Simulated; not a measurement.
**Na4Ca3: one candidate of a structure search**

Aim: relax a trial structure of Na4Ca3 and see where it ends.

Program: an electronic-structure code. Level of theory: DFT PBE, scalar-relativistic, plane waves, PAW. These are calculated values, not measurements.

## 1. Starting point

Symmetry: Pm-3m, No. 221, cubic system. Conventional cell: a = 4.997 Å, b = 4.997 Å, c = 4.997 Å, α = 90.00°, β = 90.00°, γ = 90.00°. Na (site symmetry m-3m) has 6 Ca at 2.50 Å as nearest neighbours. Na (site symmetry 4/mmm) is surrounded by 4 Ca at 2.50 Å. Ca (site symmetry 4/mmm) has 6 Na at 2.50 Å as nearest neighbours.

Structure file:

```xyz
7
Lattice="4.9972 0.0000 0.0000 0.0000 4.9972 0.0000 0.0000 0.0000 4.9972" Properties=species:S:1:pos:R:3 pbc="T T T"
Na    2.4986    2.4986    2.4986
Na    2.4986    0.0000    0.0000
Na    0.0000    2.4986    0.0000
Na    0.0000    0.0000    2.4986
Ca    2.4986    2.4986    0.0000
Ca    0.0000    2.4986    2.4986
Ca    2.4986    0.0000    2.4986
```

A structure generator made this guess: species swapped into a database cell of W3N4 (Pm-3m, No. 221), with Ca on the W sites and Na on the N sites. The dimensions are guesses.

## 2. The guess as it stands, on a coarse mesh

Contents of input.yaml:

```yaml
crystal:
  lattice:
    - [4.99716041, 0.0, 0.0]
    - [0.0, 4.99716041, 0.0]
    - [0.0, 0.0, 4.99716041]
  atoms:
    - { symbol: Na, position: [0.5, 0.5, 0.5] }
    - { symbol: Na, position: [0.5, 0.0, 0.0] }
    - { symbol: Na, position: [0.0, 0.5, 0.0] }
    - { symbol: Na, position: [0.0, 0.0, 0.5] }
    - { symbol: Ca, position: [0.5, 0.5, 0.0] }
    - { symbol: Ca, position: [0.0, 0.5, 0.5] }
    - { symbol: Ca, position: [0.5, 0.0, 0.5] }
basis:
  ecutwfc: 420
kpoints:
  mp_grid: { grid: [4, 4, 4] }
hamiltonian:
  xc: pbe
scf:
  occupations: { method: gaussian, width: 0.1 }
  lower_state_search: "off"
output:
  forces: true
  stress: true
  eigenvalues: true
```

Run with:

```bash
$ dft run input.yaml --threads 1 --pin off --max-ram 2048MiB --backend cpu --events-out ev --progress --plain --runs-dir out
```

Standard output, shortened:

```text
Warning: RAYON_NUM_THREADS=1 ignored (pool sized by the plan → 1); use --threads N
[...]
Pseudopotentials: kind: paw
Pseudopotential: Na, paw, valence charge 9, recommended cutoff 420 eV (normal), Na.paw
Pseudopotential: Ca, paw, valence charge 10, recommended cutoff 420 eV (normal), Ca.paw
Functional definition: PBE
[...]
Crystal: 7 atoms, lattice volume = 124.787 Å³
Basis set: ecut = 420 eV, 2469 PW (Γ), exchange–correlation on 72×72×72 points (8 copies of the dense FFT grid, shifted against one another)
Bands: 40, of which v1, the nominal top of the filled ones, is band 33 counted from 1 (32 counted from 0)
Symmetry: 48 space group operations
Space group: Pm-3m (ITA 221), of the structure as read, at distance tolerance 5.0e-5 Å
[...]
Free energy (F): -11380.886835 eV
[...]
E sigma→0 (E₀):  -11380.853106 eV
Entropy (-TS):   -0.067459 eV (-9.637 meV/atom)
Fermi energy:    9.650991 eV
[...]
--- Forces (eV/Å), atoms counted from 1 ---
  atom   1  Na     0.00000000     0.00000000     0.00000000
  atom   2  Na     0.00000000    -0.00000000    -0.00000000
  atom   3  Na     0.00000000     0.00000000    -0.00000000
  atom   4  Na     0.00000000    -0.00000000     0.00000000
  atom   5  Ca     0.00000000     0.00000000     0.00000000
  atom   6  Ca     0.00000000    -0.00000000    -0.00000000
  atom   7  Ca     0.00000000    -0.00000000     0.00000000
[...]
--- Stress (GPa, compression-positive) ---
       37.559201      -0.000000       0.000000
       -0.000000      37.559201       0.000000
        0.000000       0.000000      37.559201
  P = ⅓ Tr σ = 37.5592 GPa (375.592 kbar)
--- Band table (eV; the first three rows and the last of 10) ---
[...]
```

It took 2.6 s on 1 thread of Arm Neoverse V2, shared host; peak memory 0.34 GiB.

The probe gives pressure 37.6 GPa, largest force 0.00 eV/Å, gap on this mesh none (metal). A cheap, loose relaxation comes first.

## 3. Coarse relaxation

Changes to input.yaml since step 2:

```diff
@@ -26 +26,6 @@
   eigenvalues: true
+relax:
+  adjacent_minimum: "off"
+  f_tol: 0.04
+  max_steps: 70
+  cell: { stress_tol: 0.4 }
```

Run with:

```bash
$ dft run input.yaml --threads 1 --pin off --max-ram 2048MiB --backend cpu --events-out ev --progress --plain --runs-dir out
```

Standard output:

```text
Warning: RAYON_NUM_THREADS=1 ignored (pool sized by the plan → 1); use --threads N
Engine: dft, aarch64-unknown-linux-gnu
[... 4 set-up lines as earlier in the session ...]
  parameter kappa = 0.804
  parameter beta = 0.06672455060314922
  exchange = pbe_x(kappa = kappa, mu = beta*pi^2/3)
  correlation = pbe_c(beta = beta)
Crystal: 7 atoms, lattice volume = 124.787 Å³
Basis set: ecut = 420 eV, 2469 PW (Γ), exchange–correlation on 72×72×72 points (8 copies of the dense FFT grid, shifted against one another)
Bands: 40, of which v1, the nominal top of the filled ones, is band 33 counted from 1 (32 counted from 0)
[... 2 set-up lines as earlier in the session ...]
k-points: 10 of 64
Non-local potential: Na, projectors of the file, l = 0: 3, l = 1: 2, l = 2: 1
Non-local potential: Ca, projectors of the file, l = 0: 3, l = 1: 2, l = 2: 2
PAW form: soft (Blöchl's): semilocal exchange-correlation on the pseudo side does not see the compensation charge
PAW one-centre angular grid: Na, 110 points (default); XC on 64 Gauss nodes
PAW one-centre angular grid: Ca, 110 points (default); XC on 64 Gauss nodes
Initial density: superposition of atomic densities (neutral atoms: chi_scale 0, normalization atom), corrected by the library's trained network
Initial wavefunctions: pseudopotential atomic-orbital guess
Functional: x = pbe(κ = 0.804, μ = 0.2195149727645171), c = pbe(β = 0.06672455060314922)
SCF iter   1: F=—  HF=-11380.918226 eV  |F-HF|=—  |Δ(HF+E_count)|=         —  Δρ=7.36e-3  dr2=1.14e-1  ethr=1.77e-3  ⟨swp⟩=9.2  Hψ=1995  notcnv=0
preconditioner: auto → Kerker (q_TF=auto, 2.454 Å⁻¹)  [metal: Δε(μ)=0.014 eV  Ē_g=2.664 eV  σ=0.100 eV  W_gap=0.08  n_scr=26 (ndim 8)  ℏωp=10.5 eV  f_vac=0.000  D(μ)=12.73/eV (n_scr^D=170)]
SCF iter   2: F=—  HF=-11380.902786 eV  |F-HF|=—  |Δ(HF+E_count)|=   1.54e-2  Δρ=4.91e-3  dr2=5.89e-2  ethr=1.73e-4  ⟨swp⟩=1.0  Hψ=480  notcnv=0
SCF iter   3: F=—  HF=-11380.888045 eV  |F-HF|=—  |Δ(HF+E_count)|=   1.47e-2  Δρ=1.23e-3  dr2=3.09e-3  ethr=8.93e-5  ⟨swp⟩=2.0  Hψ=449  notcnv=0
SCF iter   4: F=—  HF=-11380.887384 eV  |F-HF|=—  |Δ(HF+E_count)|=   6.61e-4  Δρ=5.79e-4  dr2=7.45e-4  ethr=4.68e-6  ⟨swp⟩=2.0  Hψ=542  notcnv=0
SCF iter   5: F=—  HF=-11380.887250 eV  |F-HF|=—  |Δ(HF+E_count)|=   1.34e-4  Δρ=1.67e-4  dr2=5.64e-5  ethr=1.13e-6  ⟨swp⟩=2.0  Hψ=413  notcnv=0
SCF iter   6: F=—  HF=-11380.886837 eV  |F-HF|=—  |Δ(HF+E_count)|=   4.13e-4  Δρ=6.31e-5  dr2=7.75e-6  ethr=8.55e-8  ⟨swp⟩=2.0  Hψ=694  notcnv=0
SCF iter   7: F=—  HF=-11380.886835 eV  |F-HF|=—  |Δ(HF+E_count)|=   1.44e-6  Δρ=1.53e-5  dr2=3.21e-7  ethr=1.17e-8  ⟨swp⟩=2.0  Hψ=648  notcnv=0
SCF iter   8: F=-11380.886835 eV  HF=-11380.886835 eV  |F-HF|=9.69e-9  |Δ(HF+E_count)|=   4.40e-8  Δρ=3.42e-6  dr2=2.19e-8  ethr=1.52e-10  ⟨swp⟩=8.2  Hψ=1512  notcnv=0
SCF 1 converged in 8 iterations: F = -11380.886835 eV  dr2 = 2.19e-8
relax step   1: F+E_penalty+E_count = -11380.88683533 eV  Δ(F+E_penalty+E_count) = +0.000e0 eV  max|allowed force component| = 3.616e-29 eV/Å  Δτ_max = 0.0000 Å  P = +37.559 GPa  Ω = 124.787 Å³  (8 SCF iters, dr2 threshold 1.00e-7 eV, accepted)
Crystal: 7 atoms, lattice volume = 143.941 Å³
Basis set: ecut = 420 eV, 2801 PW (Γ), exchange–correlation on 72×72×72 points (8 copies of the dense FFT grid, shifted against one another)
Initial density: handed on by an earlier stage of this run
Initial wavefunctions: those handed on with the density
iter 1 solved again at ethr=6.16e-4 eV; its pass at ethr=3.10e-3 eV (dr2=4.06e-1 eV) is discarded
SCF iter   1: F=—  HF=-11384.807900 eV  |F-HF|=—  |Δ(HF+E_count)|=         —  Δρ=1.00e-2  dr2=4.06e-1  ethr=6.16e-4  ⟨swp⟩=1.0  Hψ=1880  notcnv=0
preconditioner: auto → Kerker (q_TF=auto, 2.396 Å⁻¹)  [metal: Δε(μ)=0.079 eV  Ē_g=2.632 eV  σ=0.100 eV  W_gap=0.40  n_scr=26 (ndim 8)  ℏωp=9.8 eV  f_vac=0.000  D(μ)=8.32/eV (n_scr^D=80)]
SCF iter   2: F=—  HF=-11384.741739 eV  |F-HF|=—  |Δ(HF+E_count)|=   6.62e-2  Δρ=6.54e-3  dr2=1.77e-1  ethr=6.16e-4  ⟨swp⟩=2.0  Hψ=476  notcnv=0
SCF iter   3: F=—  HF=-11384.691947 eV  |F-HF|=—  |Δ(HF+E_count)|=   4.98e-2  Δρ=1.46e-3  dr2=5.81e-3  ethr=2.68e-4  ⟨swp⟩=2.0  Hψ=520  notcnv=0
SCF iter   4: F=—  HF=-11384.690292 eV  |F-HF|=—  |Δ(HF+E_count)|=   1.66e-3  Δρ=6.70e-4  dr2=5.86e-4  ethr=8.80e-6  ⟨swp⟩=2.0  Hψ=662  notcnv=0
SCF iter   5: F=—  HF=-11384.690219 eV  |F-HF|=—  |Δ(HF+E_count)|=   7.21e-5  Δρ=1.76e-4  dr2=6.80e-5  ethr=8.88e-7  ⟨swp⟩=2.0  Hψ=738  notcnv=0
SCF iter   6: F=—  HF=-11384.690225 eV  |F-HF|=—  |Δ(HF+E_count)|=   5.65e-6  Δρ=4.63e-5  dr2=6.02e-6  ethr=1.03e-7  ⟨swp⟩=3.0  Hψ=712  notcnv=0
SCF iter   7: F=-11384.690225 eV  HF=-11384.690225 eV  |F-HF|=1.53e-7  |Δ(HF+E_count)|=   9.54e-8  Δρ=1.49e-5  dr2=6.81e-7  ethr=1.06e-9  ⟨swp⟩=6.4  Hψ=1562  notcnv=0
SCF 2 converged in 7 iterations: F = -11384.690225 eV  dr2 = 6.81e-7
relax step   2: F+E_penalty+E_count = -11384.69022503 eV  Δ(F+E_penalty+E_count) = -3.803e0 eV  max|allowed force component| = 2.054e-29 eV/Å  Δτ_max = 0.0000 Å  P = +26.552 GPa  Ω = 143.941 Å³  energy of the carried Pulay correction = -1.268e-3 eV  (7 SCF iters, dr2 threshold 7.00e-7 eV, accepted)
Crystal: 7 atoms, lattice volume = 164.962 Å³
Basis set: ecut = 420 eV, 3191 PW (Γ), exchange–correlation on 72×72×72 points (8 copies of the dense FFT grid, shifted against one another)
iter 1 solved again at ethr=4.70e-4 eV; its pass at ethr=3.10e-3 eV (dr2=3.10e-1 eV) is discarded
SCF iter   1: F=—  HF=-11387.641857 eV  |F-HF|=—  |Δ(HF+E_count)|=         —  Δρ=7.29e-3  dr2=3.09e-1  ethr=4.70e-4  ⟨swp⟩=1.0  Hψ=1903  notcnv=0
preconditioner: auto → Kerker (q_TF=auto, 2.342 Å⁻¹)  [metal: Δε(μ)=0.044 eV  Ē_g=2.552 eV  σ=0.100 eV  W_gap=0.24  n_scr=32 (ndim 8)  ℏωp=9.1 eV  f_vac=0.000  D(μ)=12.01/eV (n_scr^D=146)]
SCF iter   2: F=—  HF=-11387.593409 eV  |F-HF|=—  |Δ(HF+E_count)|=   4.84e-2  Δρ=4.79e-3  dr2=1.40e-1  ethr=4.68e-4  ⟨swp⟩=2.0  Hψ=464  notcnv=0
SCF iter   3: F=—  HF=-11387.555650 eV  |F-HF|=—  |Δ(HF+E_count)|=   3.78e-2  Δρ=1.10e-3  dr2=3.54e-3  ethr=2.12e-4  ⟨swp⟩=2.0  Hψ=519  notcnv=0
SCF iter   4: F=—  HF=-11387.554728 eV  |F-HF|=—  |Δ(HF+E_count)|=   9.23e-4  Δρ=5.54e-4  dr2=5.06e-4  ethr=5.37e-6  ⟨swp⟩=2.0  Hψ=660  notcnv=0
SCF iter   5: F=—  HF=-11387.555232 eV  |F-HF|=—  |Δ(HF+E_count)|=   5.04e-4  Δρ=1.50e-4  dr2=5.65e-5  ethr=7.67e-7  ⟨swp⟩=2.1  Hψ=747  notcnv=0
SCF iter   6: F=—  HF=-11387.555239 eV  |F-HF|=—  |Δ(HF+E_count)|=   7.35e-6  Δρ=3.83e-5  dr2=5.19e-6  ethr=8.56e-8  ⟨swp⟩=2.0  Hψ=645  notcnv=0
SCF iter   7: F=-11387.555240 eV  HF=-11387.555240 eV  |F-HF|=1.19e-7  |Δ(HF+E_count)|=   4.56e-7  Δρ=1.34e-5  dr2=6.20e-7  ethr=1.06e-9  ⟨swp⟩=6.7  Hψ=1583  notcnv=0
SCF 3 converged in 7 iterations: F = -11387.555240 eV  dr2 = 6.20e-7
relax step   3: F+E_penalty+E_count = -11387.55523971 eV  Δ(F+E_penalty+E_count) = -2.865e0 eV  max|allowed force component| = 4.580e-29 eV/Å  Δτ_max = 0.0000 Å  P = +17.751 GPa  Ω = 164.962 Å³  energy of the carried Pulay correction = -2.468e-3 eV  (7 SCF iters, dr2 threshold 7.00e-7 eV, accepted)
[... from here on, the SCF cycles and remarks between the steps are left out ...]
relax step   4: F+E_penalty+E_count = -11389.62876956 eV  Δ(F+E_penalty+E_count) = -2.074e0 eV  max|allowed force component| = 1.623e-29 eV/Å  Δτ_max = 0.0000 Å  P = +11.504 GPa  Ω = 187.935 Å³  energy of the carried Pulay correction = -3.598e-3 eV  (7 SCF iters, dr2 threshold 7.00e-7 eV, accepted)
relax step   5: F+E_penalty+E_count = -11390.96872630 eV  Δ(F+E_penalty+E_count) = -1.340e0 eV  max|allowed force component| = 6.347e-29 eV/Å  Δτ_max = 0.0000 Å  P = +5.806 GPa  Ω = 212.948 Å³  energy of the carried Pulay correction = -4.661e-3 eV  (7 SCF iters, dr2 threshold 7.00e-7 eV, accepted)
relax step   6: F+E_penalty+E_count = -11391.47336903 eV  Δ(F+E_penalty+E_count) = -5.046e-1 eV  max|allowed force component| = 1.349e-29 eV/Å  Δτ_max = 0.0000 Å  P = +0.204 GPa  Ω = 240.087 Å³  energy of the carried Pulay correction = -5.656e-3 eV  (7 SCF iters, dr2 threshold 7.00e-7 eV, accepted)
relax step   7: F+E_penalty+E_count = -11392.34400442 eV  Δ(F+E_penalty+E_count) = -8.706e-1 eV  max|allowed force component| = 2.551e-29 eV/Å  Δτ_max = 0.0000 Å  P = +4.877 GPa  Ω = 240.087 Å³  stress off target by 4.88e0 GPa  SCF on the basis re-selected at this cell (its energy is not comparable with the rows above)  (9 SCF iters)
relax step   8: F+E_penalty+E_count = -11392.99357465 eV  Δ(F+E_penalty+E_count) = -6.496e-1 eV  max|allowed force component| = 1.427e-29 eV/Å  Δτ_max = 0.0000 Å  P = +2.787 GPa  Ω = 267.795 Å³  energy of the carried Pulay correction = -1.462e-3 eV  (6 SCF iters, dr2 threshold 7.00e-7 eV, accepted)
relax step   9: F+E_penalty+E_count = -11393.37783534 eV  Δ(F+E_penalty+E_count) = -3.843e-1 eV  max|allowed force component| = 1.690e-29 eV/Å  Δτ_max = 0.0000 Å  P = +1.146 GPa  Ω = 300.160 Å³  energy of the carried Pulay correction = -3.310e-3 eV  (6 SCF iters, dr2 threshold 7.00e-7 eV, accepted)
relax step  10: F+E_penalty+E_count = -11393.48555472 eV  Δ(F+E_penalty+E_count) = -1.077e-1 eV  max|allowed force component| = 1.977e-29 eV/Å  Δτ_max = 0.0000 Å  P = -0.077 GPa  Ω = 335.033 Å³  energy of the carried Pulay correction = -4.962e-3 eV  (6 SCF iters, dr2 threshold 7.00e-7 eV, accepted)
Basis set: ecut = 420 eV, 6619 PW (Γ), exchange–correlation on 96×96×96 points (8 copies of the dense FFT grid, shifted against one another)
iter 1 solved again at ethr=1.28e-6 eV; its pass at ethr=3.10e-3 eV (dr2=8.47e-4 eV) is discarded
SCF iter   1: F=—  HF=-11393.463224 eV  |F-HF|=—  |Δ(HF+E_count)|=         —  Δρ=8.22e-4  dr2=1.01e-3  ethr=1.28e-6  ⟨swp⟩=3.7  Hψ=3172  notcnv=0
preconditioner: auto → LDOS  [metal: Δε(μ)=0.080 eV  Ē_g=2.009 eV  σ=0.100 eV  W_gap=0.42  n_scr=56 (ndim 8)  ℏωp=6.4 eV  f_vac=0.041  D(μ)=7.41/eV (n_scr^D=32)  β→1.0]
SCF iter   2: F=—  HF=-11393.515690 eV  |F-HF|=—  |Δ(HF+E_count)|=   5.25e-2  Δρ=2.80e-4  dr2=3.70e-4  ethr=1.28e-6  ⟨swp⟩=3.6  Hψ=791  notcnv=0
SCF iter   3: F=—  HF=-11393.515412 eV  |F-HF|=—  |Δ(HF+E_count)|=   2.78e-4  Δρ=8.45e-5  dr2=1.05e-4  ethr=5.60e-7  ⟨swp⟩=2.0  Hψ=732  notcnv=0
SCF iter   4: F=—  HF=-11393.515500 eV  |F-HF|=—  |Δ(HF+E_count)|=   8.76e-5  Δρ=6.37e-5  dr2=6.70e-5  ethr=1.59e-7  ⟨swp⟩=1.1  Hψ=401  notcnv=0
SCF iter   5: F=—  HF=-11393.515496 eV  |F-HF|=—  |Δ(HF+E_count)|=   3.89e-6  Δρ=6.58e-6  dr2=1.58e-7  ethr=1.02e-7  ⟨swp⟩=2.2  Hψ=460  notcnv=0
SCF iter   6: F=—  HF=-11393.515703 eV  |F-HF|=—  |Δ(HF+E_count)|=   2.07e-4  Δρ=1.91e-6  dr2=1.79e-8  ethr=2.40e-10  ⟨swp⟩=3.8  Hψ=767  notcnv=0
SCF iter   7: F=—  HF=-11393.515703 eV  |F-HF|=—  |Δ(HF+E_count)|=   2.71e-8  Δρ=9.24e-7  dr2=5.04e-9  ethr=6.79e-12  ⟨swp⟩=10.7  Hψ=1554  notcnv=0
SCF iter   8: F=-11393.515703 eV  HF=-11393.515703 eV  |F-HF|=1.47e-10  |Δ(HF+E_count)|=  7.39e-10  Δρ=2.36e-7  dr2=9.02e-10  ethr=6.79e-12  ⟨swp⟩=4.6  Hψ=1189  notcnv=0
SCF 11 converged in 8 iterations: F = -11393.515703 eV  dr2 = 9.02e-10
relax step  11: F+E_penalty+E_count = -11393.51570267 eV  Δ(F+E_penalty+E_count) = -3.015e-2 eV  max|allowed force component| = 2.351e-29 eV/Å  Δτ_max = 0.0000 Å  P = +0.117 GPa  Ω = 335.033 Å³  stress off target by 1.17e-1 GPa  SCF on the basis re-selected at this cell (its energy is not comparable with the rows above)  (8 SCF iters)
basis re-selected at this cell: Δ(F+E_penalty+E_count) = -3.015e-2 eV, ΔP = +0.194 GPa vs the last step (what re-selecting the basis moved, of the pressure what is left beyond the Pulay correction that the steps carried, after the strain that the cell walked since its last selection, with what the two solves' SCF thresholds leave and, on support functions, any second-order correction that the steps lacked; it is no measure of the basis error at this ecutwfc). The dense FFT grid was sized anew with the basis: this SCF ran on 48×48×48 points, the steps before it on 45×45×45, so part of this shift can come from that change (see relax.cell in the input reference). This SCF's stress stands 1.17e-1 GPa from its target on what of the cell is left free (relax.cell.stress_tol is 4.00e-1 GPa) and its largest allowed force component is 2.35e-29 eV/Å (relax.f_tol is 4.00e-2 eV/Å): within both
SCF converged after 8 iterations
Free energy (F): -11393.515703 eV
Harris-Foulkes:  -11393.515703 eV  (|F-HF|=1.47e-10)
Internal energy: -11393.478826 eV  (E = F + TS)
E sigma→0 (E₀):  -11393.497264 eV
Entropy (-TS):   -0.036877 eV (-5.268 meV/atom)
Fermi energy:    2.207452 eV
--- Per-component energies (eV) ---
  E_band       = -1576.016070
  E_kinetic    = 1303.062022
  E_local      = -9059.837314  (includes V_loc(G=0)·N_el)
  E_nonlocal   = 651.731645
  E_hartree    = 3291.750357
  E_xc         = -558.336024
  E_vxc        = -701.590371  (∫ρ·V_xc dr)
  E_paw        = -3627.229930  (= ΣΔE_a)
  E_vpaw       = -352.883833  (= ΣTr[D̂ρ^β])
  E_aug_tail   = -0.000119  (compensation charges beyond the density's cutoff)
  E_ewald      = -3394.619463
  E_smearing   = -0.036877  (= −TS)
  E_closure    = -0.000000  (closes the sum)
  Σ components = -11393.515703   (vs F -11393.515703, Δ=0.00e0)
--- Forces (eV/Å), atoms counted from 1 ---
  atom   1  Na    -0.00000000    -0.00000000    -0.00000000
  atom   2  Na     0.00000000    -0.00000000     0.00000000
  atom   3  Na     0.00000000     0.00000000     0.00000000
  atom   4  Na     0.00000000     0.00000000    -0.00000000
  atom   5  Ca    -0.00000000     0.00000000     0.00000000
  atom   6  Ca    -0.00000000    -0.00000000     0.00000000
  atom   7  Ca     0.00000000     0.00000000     0.00000000
  max |Σ_I F_I| component: 2.42e-29 eV/Å
--- Stress (GPa, compression-positive) ---
        0.116810       0.000000       0.000000
        0.000000       0.116810      -0.000000
        0.000000      -0.000000       0.116810
  P = ⅓ Tr σ = 0.1168 GPa (1.168 kbar)
--- Band table (eV; the first three rows and the last of 10) ---
  k-point 0: bands = ["-50.7724", "-50.7724", "-50.7724", "-50.4845", "-40.8177", "-40.8174", "-40.8174", "-22.7090", "-22.7090", "-22.7090", "-22.7088", "-22.7088", "-22.7088", "-22.6788", "-22.6788", "-22.6788", "-22.4175", "-22.4175", "-22.4175", "-21.7892", "-21.7892", "-21.7892", "-21.7884", "-21.7884", "-21.7884", "-21.7603", "-21.7603", "-21.7603", "-1.1560", "1.5775", "1.5775", "1.8531", "2.0630", "2.0630", "2.0630", "2.8670", "2.8670", "2.8670", "3.9519", "3.9519"]
  k-point 1: bands = ["-50.7724", "-50.7724", "-50.7724", "-50.4845", "-40.8177", "-40.8174", "-40.8174", "-22.7090", "-22.7090", "-22.7088", "-22.7088", "-22.7080", "-22.7078", "-22.6788", "-22.6788", "-22.6788", "-22.4175", "-22.4175", "-22.4160", "-21.7903", "-21.7897", "-21.7890", "-21.7890", "-21.7885", "-21.7885", "-21.7621", "-21.7603", "-21.7603", "-0.9577", "0.6742", "1.7996", "1.9173", "2.1506", "2.1506", "2.7250", "2.7250", "2.8394", "2.9351", "3.3941", "3.8455"]
  k-point 2: bands = ["-50.7724", "-50.7724", "-50.7724", "-50.4845", "-40.8176", "-40.8175", "-40.8174", "-22.7089", "-22.7089", "-22.7089", "-22.7089", "-22.7069", "-22.7067", "-22.6788", "-22.6788", "-22.6788", "-22.4175", "-22.4175", "-22.4145", "-21.7915", "-21.7909", "-21.7888", "-21.7888", "-21.7887", "-21.7887", "-21.7640", "-21.7604", "-21.7604", "-0.5439", "-0.0793", "2.0894", "2.3262", "2.3262", "2.3586", "2.4966", "2.4966", "2.5336", "3.0218", "3.3049", "3.3155"]
  k-point 9: bands = ["-50.7724", "-50.7724", "-50.7724", "-50.4845", "-40.8175", "-40.8175", "-40.8175", "-22.7072", "-22.7072", "-22.7072", "-22.7064", "-22.7064", "-22.7064", "-22.6795", "-22.6784", "-22.6784", "-22.4144", "-22.4144", "-22.4144", "-21.7939", "-21.7939", "-21.7939", "-21.7887", "-21.7887", "-21.7887", "-21.7693", "-21.7614", "-21.7614", "0.8162", "0.8162", "0.8162", "1.0403", "1.5030", "1.5030", "1.5030", "2.0684", "3.3604", "3.3604", "3.3604", "3.6134"]
--- Relaxed structure (9 steps of the walk, 9 accepted, 2 SCFs on fresh bases) ---
  F+E_penalty+E_count = -11393.51570267 eV   max|allowed force component| = 2.351e-29 eV/Å   (the final SCF, on the basis selected at the relaxed cell)
  cell:  # Å, volume = 335.0334 Å³
    - [6.9453802000485885, 4.875010171730191e-33, 5.906185162787523e-33]
    - [-6.680569494593223e-33, 6.9453802000485885, 2.5679065925163143e-34]
    - [7.446929118297312e-33, 2.5679065925163143e-34, 6.9453802000485885]
  atoms:
    - { symbol: Na, position: [0.5, 0.5, 0.5] }
    - { symbol: Na, position: [0.5, 5.572179867600209e-47, 2.317821556591952e-47] }
    - { symbol: Na, position: [3.660618546942271e-47, 0.5, -6.885576446139514e-47] }
    - { symbol: Na, position: [3.592195770363911e-47, 6.771449393018578e-47, 0.5] }
    - { symbol: Ca, position: [0.5, 0.5, 2.0954475327122814e-47] }
    - { symbol: Ca, position: [-4.640774821427281e-46, 0.5, 0.5] }
    - { symbol: Ca, position: [0.5, -7.174235034829472e-47, 0.5] }
```

Run time: 42 s. Hardware: 1 thread of Arm Neoverse V2, shared host; peak memory 0.49 GiB.

Relaxation path:

| step | energy from step 1 (eV/cell) | largest force component (eV/Å) | pressure (GPa) | volume (Å³) |
| --- | --- | --- | --- | --- |
| 1 | 0.0000 | 0.0000 | 37.56 | 124.79 |
| 2 | -3.8034 | 0.0000 | 26.55 | 143.94 |
| 3 | -6.6684 | 0.0000 | 17.75 | 164.96 |
| 4 | -8.7419 | 0.0000 | 11.50 | 187.94 |
| 5 | -10.0819 | 0.0000 | 5.81 | 212.95 |
| 6 | -10.5865 | 0.0000 | 0.20 | 240.09 |
| 7 | -11.4572 | 0.0000 | 4.88 | 240.09 |
| 8 | -12.1067 | 0.0000 | 2.79 | 267.80 |
| 9 | -12.4910 | 0.0000 | 1.15 | 300.16 |
| 10 | -12.5987 | 0.0000 | -0.08 | 335.03 |
| 11 | -12.6289 | 0.0000 | 0.12 | 335.03 |

Step 1 is the start. Steps 7, 11 each repeat the geometry before them on a plane-wave basis chosen anew, so the energy can jump there without any move.

|  | before | after | change |
| --- | --- | --- | --- |
| a (Å) | 4.997 | 6.945 | +39.0 % |
| b (Å) | 4.997 | 6.945 | +39.0 % |
| c (Å) | 4.997 | 6.945 | +39.0 % |
| volume (Å³/atom) | 17.83 | 47.86 | +168.5 % |
| shortest distance (Å) | 2.499 | 3.473 | +39.0 % |
| space group (0.01 Å) | Pm-3m | Pm-3m | same |

The run keeps the 48 symmetry operations of the start, so it could not have lowered the symmetry.

(Part 1 of 2 ends here.)
